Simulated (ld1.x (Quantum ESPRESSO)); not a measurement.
# A TM potential for Pb, from input to tests

Do these settings give a usable potential? It is generated, then checked for transferability, scattering, ghosts and hardness.

The numbers are computed with ld1.x (Quantum ESPRESSO) 7.5 (PBE, scalar-relativistic, spin-unpolarised reference atom).

### Step 1. Starting point

The settings as typed:

```json
{
  "element": "lead (Pb, Z = 82)",
  "type": "norm-conserving Troullier–Martins (Kleinman–Bylander form)",
  "frozen core": "[Xe] 4f14 5d10",
  "valence charge": "4",
  "reference configuration": "6s2 6p1 (charge +1)",
  "partial waves": "6s (bound): rc 1.60 bohr; 6p (bound): rc 1.95 bohr; 6d channel at 0.15 Ry: rc 2.15 bohr",
  "local potential": "all-electron potential smoothed inside 1.45 bohr (lloc = -1)",
  "core correction": "a·sin(br)/r model core inside 1.45 bohr"
}
```

### Step 2. The generation run

Pb.in reads:

```
 &input
   title='Pb', zed=82., rel=1, dft='PBE', iswitch=3,
   config='[Xe] 4f14 5d10 6s2 6p1 6d-2',
   nld=3, rlderiv=2.35, eminld=-3.0, emaxld=5.0, deld=0.02
 /
 &inputp
   pseudotype=2, tm=.true., lloc=-1, rcloc=1.45,
   nlcc=.true., rcore=1.45,
   file_pseudopw='Pb.UPF', file_wfcaegen='ae.wfc', file_wfcncgen='nc.wfc', file_beta='beta', file_chi='chi'
 /
3
6S  1  0   2.00   0.00  1.60  1.60  0.0
6P  2  1   1.00   0.00  1.95  1.95  0.0
6D  3  2  -2.00   0.15  2.15  2.15  0.0
 &test
   configts(1)='6s2 6p1'
 /
```

Command:

```bash
$ ld1.x < Pb.in > Pb.out
```

The output, Pb.out (without the banner and most projector matrices):

```text
     Program LD1 v.7.5
     --------------------------- All-electron run ----------------------------

     Pb
     scalar relativistic calculation

     atomic number is 82.00
     dft =PBE   lsd =0 sic =0 latt =0  beta=0.20 tr2=1.0E-14
     Exchange-correlation= PBE
                           (   1   4   3   4   0   0   0)
     mesh =1281 r(mesh) =  98.81810 a.u. xmin = -7.00 dx = 0.01250
     1 Ry =  13.60569312 eV, c = 137.03599908

     n l     nl                  e(Ry)          e(Ha)          e(eV)
     1 0     1S 1( 2.00)     -6478.6369     -3239.3184    -88146.3450
     2 0     2S 1( 2.00)     -1159.2244      -579.6122    -15772.0516
     2 1     2P 1( 6.00)      -994.2123      -497.1062    -13526.9477
     3 0     3S 1( 2.00)      -278.7052      -139.3526     -3791.9778
     3 1     3P 1( 6.00)      -231.4026      -115.7013     -3148.3921
     4 0     4S 1( 2.00)       -63.5396       -31.7698      -864.5006
     4 1     4P 1( 6.00)       -48.0417       -24.0208      -653.6406
     3 2     3D 1(10.00)      -183.2161       -91.6080     -2492.7820
     5 0     5S 1( 2.00)       -11.1616        -5.5808      -151.8614
     5 1     5P 1( 6.00)        -6.8750        -3.4375       -93.5391
     4 2     4D 1(10.00)       -30.1197       -15.0599      -409.8000
     4 3     4F 1(14.00)       -10.3338        -5.1669      -140.5987
     5 2     5D 1(10.00)        -2.1206        -1.0603       -28.8521
     6 0     6S 1( 2.00)        -1.4132        -0.7066       -19.2274
     6 1     6P 1( 1.00)        -0.7244        -0.3622        -9.8562

     final scf error:  5.3E-15 reached in  28 iterations

     Etot =  -41763.341466 Ry,  -20881.670733 Ha, -568219.207784 eV

     Ekin =   47221.810393 Ry,   23610.905196 Ha,  642485.460915 eV
     Encl = -104246.211916 Ry,  -52123.105958 Ha,-1418341.968559 eV
     Eh   =   16033.452993 Ry,    8016.726497 Ha,  218146.241125 eV
     Exc  =    -772.392937 Ry,    -386.196468 Ha,  -10508.941266 eV

     normalization and overlap integrals

     s(1S/1S) =  1.000000  <r> =   0.0160  <r2> =    0.0004  r(max) =   0.0099
     s(2S/2S) =  1.000000  <r> =   0.0676  <r2> =    0.0054  r(max) =   0.0575
     s(2P/2P) =  1.000000  <r> =   0.0614  <r2> =    0.0046  r(max) =   0.0476
     s(3S/3S) =  1.000000  <r> =   0.1745  <r2> =    0.0348  r(max) =   0.1601
     s(3P/3P) =  1.000000  <r> =   0.1765  <r2> =    0.0361  r(max) =   0.1622
     s(4S/4S) =  1.000000  <r> =   0.3842  <r2> =    0.1665  r(max) =   0.3609
     s(4P/4P) =  1.000000  <r> =   0.4100  <r2> =    0.1909  r(max) =   0.3842
     s(3D/3D) =  1.000000  <r> =   0.1599  <r2> =    0.0299  r(max) =   0.1311
     s(5S/5S) =  1.000000  <r> =   0.8535  <r2> =    0.8161  r(max) =   0.7932
     s(5P/5P) =  1.000000  <r> =   0.9771  <r2> =    1.0769  r(max) =   0.8766
     s(4D/4D) =  1.000000  <r> =   0.4310  <r2> =    0.2143  r(max) =   0.3890
     s(4F/4F) =  1.000000  <r> =   0.4539  <r2> =    0.2467  r(max) =   0.3520
     s(5D/5D) =  1.000000  <r> =   1.3002  <r2> =    1.9666  r(max) =   1.0707
     s(6S/6S) =  1.000000  <r> =   2.2449  <r2> =    5.6905  r(max) =   1.9509
     s(6P/6P) =  1.000000  <r> =   3.0155  <r2> =   10.3757  r(max) =   2.5050

     ------------------------ End of All-electron run ------------------------

     --------------------- Generating NC pseudopotential ---------------------

      Generating local potential from pseudized AE potential:
      Matching radius rcloc =   1.4500

      Local pseudo, rcloc= 1.445 Estimated cut-off energy=    11.88 Ry

      Computing core charge for nlcc:

       r > 1.46 : true rho core
       r < 1.46 : rho core = a sin(br)/r    a=  11.67  b=   1.77

      Integrated core pseudo-charge :  13.88

      Wfc   6S  rcut= 1.597  Using Troullier-Martins method

      Wfc   6P  rcut= 1.951  Using Troullier-Martins method

      Wfc   6D  rcut= 2.156  Using Troullier-Martins method

     ------------------- End of pseudopotential generation -------------------

     [... the all-electron block is printed once more ...]


     Computing logarithmic derivative in   2.33859
     Computing logarithmic derivative in   2.33859
     Computing the partial wave expansion
     R is outside the sphere for l=    0 j= 0.00
     R is outside the sphere for l=    1 j= 0.00
     R is outside the sphere for l=    2 j= 0.00

     ---------------------- Testing the pseudopotential ----------------------

     Pb
     scalar relativistic calculation

     atomic number is 82.00   valence charge is  4.00
     dft =PBE   lsd =0 sic =0 latt =0  beta=0.20 tr2=1.0E-14
     mesh =1281 r(mesh) =  98.81810 xmin = -7.00 dx = 0.01250

     n l     nl             e AE (Ry)        e PS (Ry)    De AE-PS (Ry)
     1 0     6S   1( 2.00)       -1.41319       -1.41318       -0.00000
     2 1     6P   1( 1.00)       -0.72442       -0.72441       -0.00000

     eps = 6.0E-18  iter =  4

     Etot =  -41763.341466 Ry,  -20881.670733 Ha, -568219.207784 eV
     Etotps =   -25.673988 Ry,     -12.836994 Ha,    -349.312400 eV

     Ekin =       1.873720 Ry,       0.936860 Ha,      25.493260 eV
     Encl =     -12.530805 Ry,      -6.265402 Ha,    -170.490287 eV
     Ehrt =       3.246764 Ry,       1.623382 Ha,      44.174470 eV
     Ecxc =     -21.351533 Ry,     -10.675767 Ha,    -290.502408 eV
     (Ecc =     -19.061872 Ry,      -9.530936 Ha,    -259.349987 eV)
     Epseu=       3.087867 Ry,       1.543933 Ha,      42.012565 eV

     ---------------------- End of pseudopotential test ----------------------
```

It took 1.3 s on 1 thread of Neoverse-V2, shared host. This counts the later configuration tests of the new file too.

Partial waves on a coarse radial grid (AE all-electron, PS pseudo):

```csv
r (bohr),6p AE,6p PS
0.108,-0.1132,0.0050
0.215,0.0425,0.0190
0.322,0.1842,0.0403
0.430,0.0731,0.0664
0.538,-0.1103,0.0941
0.645,-0.2420,0.1203
0.752,-0.2927,0.1438
0.860,-0.2722,0.1647
0.968,-0.2025,0.1840
1.075,-0.1061,0.2039
1.182,0.0013,0.2271
1.290,0.1099,0.2568
1.398,0.2121,0.2950
1.505,0.3033,0.3419
1.612,0.3830,0.3963
1.720,0.4514,0.4540
1.828,0.5078,0.5080
1.935,0.5528,0.5528
2.042,0.5878,0.5878
2.150,0.6141,0.6141
2.258,0.6322,0.6322
2.365,0.6432,0.6432
2.472,0.6482,0.6482
2.580,0.6479,0.6479
2.688,0.6431,0.6431
2.795,0.6346,0.6346
```

### Step 3. Testing the new file in other configurations

Pb.test.in reads:

```
 &input
   title='Pb', zed=82., rel=1, dft='PBE', iswitch=2,
   config='[Xe] 4f14 5d10 6s2 6p1 6d-2'
 /
 &test
   file_pseudo='Pb.UPF', nconf=8,
   configts(1)='6s2 6p1',
   configts(2)='6s2 6p2',
   configts(3)='6s2 6p0',
   configts(4)='6s1 6p0',
   configts(5)='6s1 6p3',
   configts(6)='6s1 6p2',
   configts(7)='6s0 6p4',
   configts(8)='6s2 6p2.3'
 /
```

Command:

```bash
$ ld1.x < Pb.test.in > Pb.test.out
```

Pb.test.out, the pseudopotential blocks:

```text
     ---------------------- Testing the pseudopotential ----------------------

     Pb
     scalar relativistic calculation

     atomic number is 82.00   valence charge is  4.00
     dft =PBE   lsd =0 sic =0 latt =0  beta=0.20 tr2=1.0E-14
     mesh =1281 r(mesh) =  98.81810 xmin = -7.00 dx = 0.01250

     n l     nl             e AE (Ry)        e PS (Ry)    De AE-PS (Ry)
     1 0     6S   1( 2.00)       -1.41319       -1.41318       -0.00000
     2 1     6P   1( 1.00)       -0.72442       -0.72441       -0.00000

     eps = 1.7E-15  iter =  3

     Etot =  -41763.341467 Ry,  -20881.670733 Ha, -568219.207784 eV
     Etotps =   -25.673988 Ry,     -12.836994 Ha,    -349.312402 eV

     Ekin =       1.873720 Ry,       0.936860 Ha,      25.493258 eV
     Encl =     -12.530805 Ry,      -6.265403 Ha,    -170.490289 eV
     Ehrt =       3.246764 Ry,       1.623382 Ha,      44.174471 eV
     Ecxc =     -21.351533 Ry,     -10.675767 Ha,    -290.502409 eV
     (Ecc =     -19.061872 Ry,      -9.530936 Ha,    -259.349987 eV)
     Epseu=       3.087867 Ry,       1.543933 Ha,      42.012567 eV

     ---------------------- End of pseudopotential test ----------------------

     ---------------------- Testing the pseudopotential ----------------------

     Pb
     [...]
     n l     nl             e AE (Ry)        e PS (Ry)    De AE-PS (Ry)
     1 0     6S   1( 2.00)       -0.88491       -0.88068       -0.00424
     2 1     6P   1( 2.00)       -0.25706       -0.25559       -0.00147

     eps = 3.5E-16  iter =  7

     Etot =  -41763.824751 Ry,  -20881.912375 Ha, -568225.783202 eV
     Etotps =   -26.156340 Ry,     -13.078170 Ha,    -355.875140 eV
     dEtot_ae =      -0.483284 Ry
     dEtot_ps =      -0.482352 Ry,   Delta E=      -0.000932 Ry

     [...]
     ---------------------- End of pseudopotential test ----------------------

     ---------------------- Testing the pseudopotential ----------------------

     Pb
     [...]
     n l     nl             e AE (Ry)        e PS (Ry)    De AE-PS (Ry)
     1 0     6S   1( 2.00)       -2.01698       -2.02925        0.01226  !
     2 1     6P   1( 0.00)       -1.26226       -1.26976        0.00750  !

     eps = 6.5E-15  iter =  6

     Etot =  -41762.353306 Ry,  -20881.176653 Ha, -568205.763176 eV
     Etotps =   -24.682176 Ry,     -12.341088 Ha,    -335.818111 eV
     dEtot_ae =       0.988160 Ry
     dEtot_ps =       0.991812 Ry,   Delta E=      -0.003652 Ry

     [...]
     ---------------------- End of pseudopotential test ----------------------

     ---------------------- Testing the pseudopotential ----------------------

     Pb
     [...]
     n l     nl             e AE (Ry)        e PS (Ry)    De AE-PS (Ry)
     1 0     6S   1( 1.00)       -2.75538       -2.80204        0.04666  !
     2 1     6P   1( 0.00)       -1.91770       -1.94699        0.02929  !

     eps = 1.2E-15  iter =  5

     Etot =  -41759.971226 Ry,  -20879.985613 Ha, -568173.353323 eV
     Etotps =   -22.270787 Ry,     -11.135394 Ha,    -303.009498 eV
     dEtot_ae =       3.370241 Ry
     dEtot_ps =       3.403201 Ry,   Delta E=      -0.032960 Ry

     [...]
     ---------------------- End of pseudopotential test ----------------------

     ---------------------- Testing the pseudopotential ----------------------

     Pb
     [...]
     n l     nl             e AE (Ry)        e PS (Ry)    De AE-PS (Ry)
     1 0     6S   1( 1.00)       -0.96606       -0.96953        0.00347
     2 1     6P   1( 3.00)       -0.31000       -0.31025        0.00025

     eps = 7.0E-16  iter =  7

     Etot =  -41763.182638 Ry,  -20881.591319 Ha, -568217.046807 eV
     Etotps =   -25.513894 Ry,     -12.756947 Ha,    -347.134207 eV
     dEtot_ae =       0.158829 Ry
     dEtot_ps =       0.160094 Ry,   Delta E=      -0.001265 Ry

     [...]
     ---------------------- End of pseudopotential test ----------------------

     ---------------------- Testing the pseudopotential ----------------------

     Pb
     [...]
     n l     nl             e AE (Ry)        e PS (Ry)    De AE-PS (Ry)
     1 0     6S   1( 1.00)       -1.49779       -1.50779        0.01000  !
     2 1     6P   1( 2.00)       -0.78619       -0.79005        0.00386

     eps = 6.7E-15  iter =  9

     Etot =  -41762.641217 Ry,  -20881.320608 Ha, -568209.680404 eV
     Etotps =   -24.970574 Ry,     -12.485287 Ha,    -339.741972 eV
     dEtot_ae =       0.700250 Ry
     dEtot_ps =       0.703414 Ry,   Delta E=      -0.003164 Ry

     [...]
     ---------------------- End of pseudopotential test ----------------------

     ---------------------- Testing the pseudopotential ----------------------

     Pb
     [...]
     n l     nl             e AE (Ry)        e PS (Ry)    De AE-PS (Ry)
     1 0     6S   1( 0.00)       -1.03930       -1.05129        0.01199  !
     2 1     6P   1( 4.00)       -0.35807       -0.36034        0.00227

     eps = 2.5E-15  iter =  7

     Etot =  -41762.513921 Ry,  -20881.256960 Ha, -568207.948447 eV
     Etotps =   -24.838623 Ry,     -12.419312 Ha,    -337.946683 eV
     dEtot_ae =       0.827546 Ry
     dEtot_ps =       0.835365 Ry,   Delta E=      -0.007819 Ry

     [...]
     ---------------------- End of pseudopotential test ----------------------

     ---------------------- Testing the pseudopotential ----------------------

     Pb
     [...]
     n l     nl             e AE (Ry)        e PS (Ry)    De AE-PS (Ry)
     1 0     6S   1( 2.00)       -0.74856       -0.74432       -0.00424
     2 1     6P   1( 2.30)       -0.13670       -0.13559       -0.00111

     eps = 7.7E-15  iter =  8

     Etot =  -41763.883499 Ry,  -20881.941749 Ha, -568226.582509 eV
     Etotps =   -26.214719 Ry,     -13.107359 Ha,    -356.669420 eV
     dEtot_ae =      -0.542032 Ry
     dEtot_ps =      -0.540731 Ry,   Delta E=      -0.001301 Ry

     [...]
     ---------------------- End of pseudopotential test ----------------------
```

Energies count from the reference configuration 6s2 6p1; the error is all-electron less pseudo.

| valence configuration | charge | ΔE all-electron (eV) | error AE − PS (meV) |
| --- | --- | --- | --- |
| 6s2 6p2 | 0 | -6.575 | -13 |
| 6s2 6p0 | +2 | 13.445 | -50 |
| 6s1 6p0 | +3 | 45.854 | -448 |
| 6s1 6p3 | 0 | 2.161 | -17 |
| 6s1 6p2 | +1 | 9.527 | -43 |
| 6s0 6p4 | 0 | 11.259 | -106 |
| 6s2 6p2.3 | -0.3 | -7.375 | -18 |

### Step 4. Logarithmic derivatives

Taken from the files of the generation run. The phase is arctan(r·u′/u) with u = r·R, unwrapped, with energies in Ry. A pole is an energy at which the radial function vanishes at the test radius. The pseudo phase is shifted by a multiple of π to meet the all-electron one at the reference energy. Levels narrower than the energy grid can be missing from the poles. The last column is the largest difference on the grid between −1 and +1 Ry.

| channel | radius (bohr) | reference (Ry) | poles AE | poles PS | window around the reference with phases within 0.05 rad (Ry) | largest difference near zero (rad) |
| --- | --- | --- | --- | --- | --- | --- |
| s | 2.34 | -1.41 | 0.84 | 0.73 | below 2.4 | 0.011 |
| p | 2.34 | -0.72 | 3.00 | 2.84 | below 4.7 | 0.002 |
| d | 2.34 | 0.15 | -1.82 | -0.01 | 0.0 to 0.7 | 3.082 |

Phases (rad) along the scan:

```csv
E (Ry),d AE,d PS,p AE,p PS
-3.00,1.177,1.346,1.244,1.282
-2.52,0.794,1.333,1.192,1.206
-2.04,-1.378,1.317,1.113,1.121
-1.56,-1.666,1.298,0.981,0.984
-1.08,-1.758,1.276,0.719,0.720
-0.60,-1.822,1.246,0.146,0.146
-0.12,-1.889,1.192,-0.637,-0.634
0.36,-1.975,-1.963,-1.079,-1.078
0.84,-2.109,-2.026,-1.284,-1.285
1.32,-2.356,-2.111,-1.396,-1.398
1.80,-2.870,-2.237,-1.466,-1.470
2.28,-3.629,-2.435,-1.516,-1.523
2.76,-4.114,-2.756,-1.554,-1.564
3.24,-4.346,-3.219,-1.586,-1.601
3.72,-4.470,-3.683,-1.614,-1.636
4.20,-4.547,-4.008,-1.641,-1.674
4.68,-4.600,-4.208,-1.668,-1.719
```

### Step 5. Plane-wave convergence, by spherical Bessel functions

A separate test, outside the generator: the pseudo-atom's Hamiltonian at the reference potential is diagonalised in spherical Bessel functions j_l(qr) that vanish at 20 bohr, with q² up to the cutoff.

All-electron valence levels (Ry): 6s -1.4132, 6p -0.7244. The lowest levels of each channel (Ry) by cutoff; the last column sums, over occupied levels, occupation times the distance from the level at 400 Ry. A positive value at high cutoff is not a bound level.

```csv
cutoff (Ry),s #1,s #2,p #1,p #2,d #1,f #1,Σ f·Δε (mRy)
8,-1.4959,-0.3296,-0.7174,-0.1928,-8.4679,-0.0637,172.5
15,-4.4554,-1.2747,-0.7422,-0.1958,-11.8966,-0.0639,294.7
21,-7.4817,-1.3793,-1.1496,-0.6908,-12.0426,-0.0639,101.3
35,-9.2972,-1.4081,-3.0716,-0.7237,-13.0348,-0.0640,10.8
45,-9.4778,-1.4089,-3.2734,-0.7240,-15.5239,-0.0640,8.9
50,-9.5010,-1.4105,-3.3052,-0.7242,-18.5304,-0.0640,5.5
70,-9.5173,-1.4120,-3.3587,-0.7243,-29.7986,-0.0640,2.4
90,-9.5255,-1.4126,-3.3675,-0.7244,-34.1134,-0.0640,1.1
100,-9.5267,-1.4128,-3.3678,-0.7244,-34.6045,-0.0640,0.7
120,-9.5270,-1.4129,-3.3678,-0.7244,-34.9698,-0.0640,0.6
400,-9.5277,-1.4132,-3.3679,-0.7244,-35.0836,-0.0640,0.0
```

The sum stays within 10 mRy from 45 Ry and within 1 mRy from 100 Ry. The sum leaves out empty levels, which can need more. Ghost test: ghost states, bound below the all-electron valence or empty levels of the same l: d at -477.3 eV, s at -129.6 eV, p at -45.8 eV.

### Step 6. Results

| quantity | value |
| --- | --- |
| cutoffs for 10 and 1 mRy, occupied levels | 45 Ry and 100 Ry |
| bound ghosts | d at -477.34 eV, s at -129.63 eV, p at -45.82 eV |
| largest test error (AE − PS) | -448 meV, for 6s1 6p0 |
| largest phase difference near zero energy, channels read | 3.082 rad |

In words: A bound ghost (d, s, p) makes it unfit for use: electrons can fall into a state that the atom doesn't have. By total energies transferability is poor: the largest error is 448 meV on 45.9 eV, for 6s1 6p0. That test lies far up in energy; among those under 40 eV, nearer to bonding, the largest error is 106 meV. The potential is of middling hardness: the looser tolerance needs 45 Ry. The slowest occupied level is 6s: taken alone it needs 80 Ry to come within 1 mRy, against 30 Ry for 6p. Of the channels read, d scatters worst near zero energy, by up to 3.08 rad. A step near π is an extra or missing state, not a misfit of shape. The pseudo curves have a pole with no partner nearby in the atom's: d at -0.01 Ry. All of this concerns the isolated atom, not yet a solid.
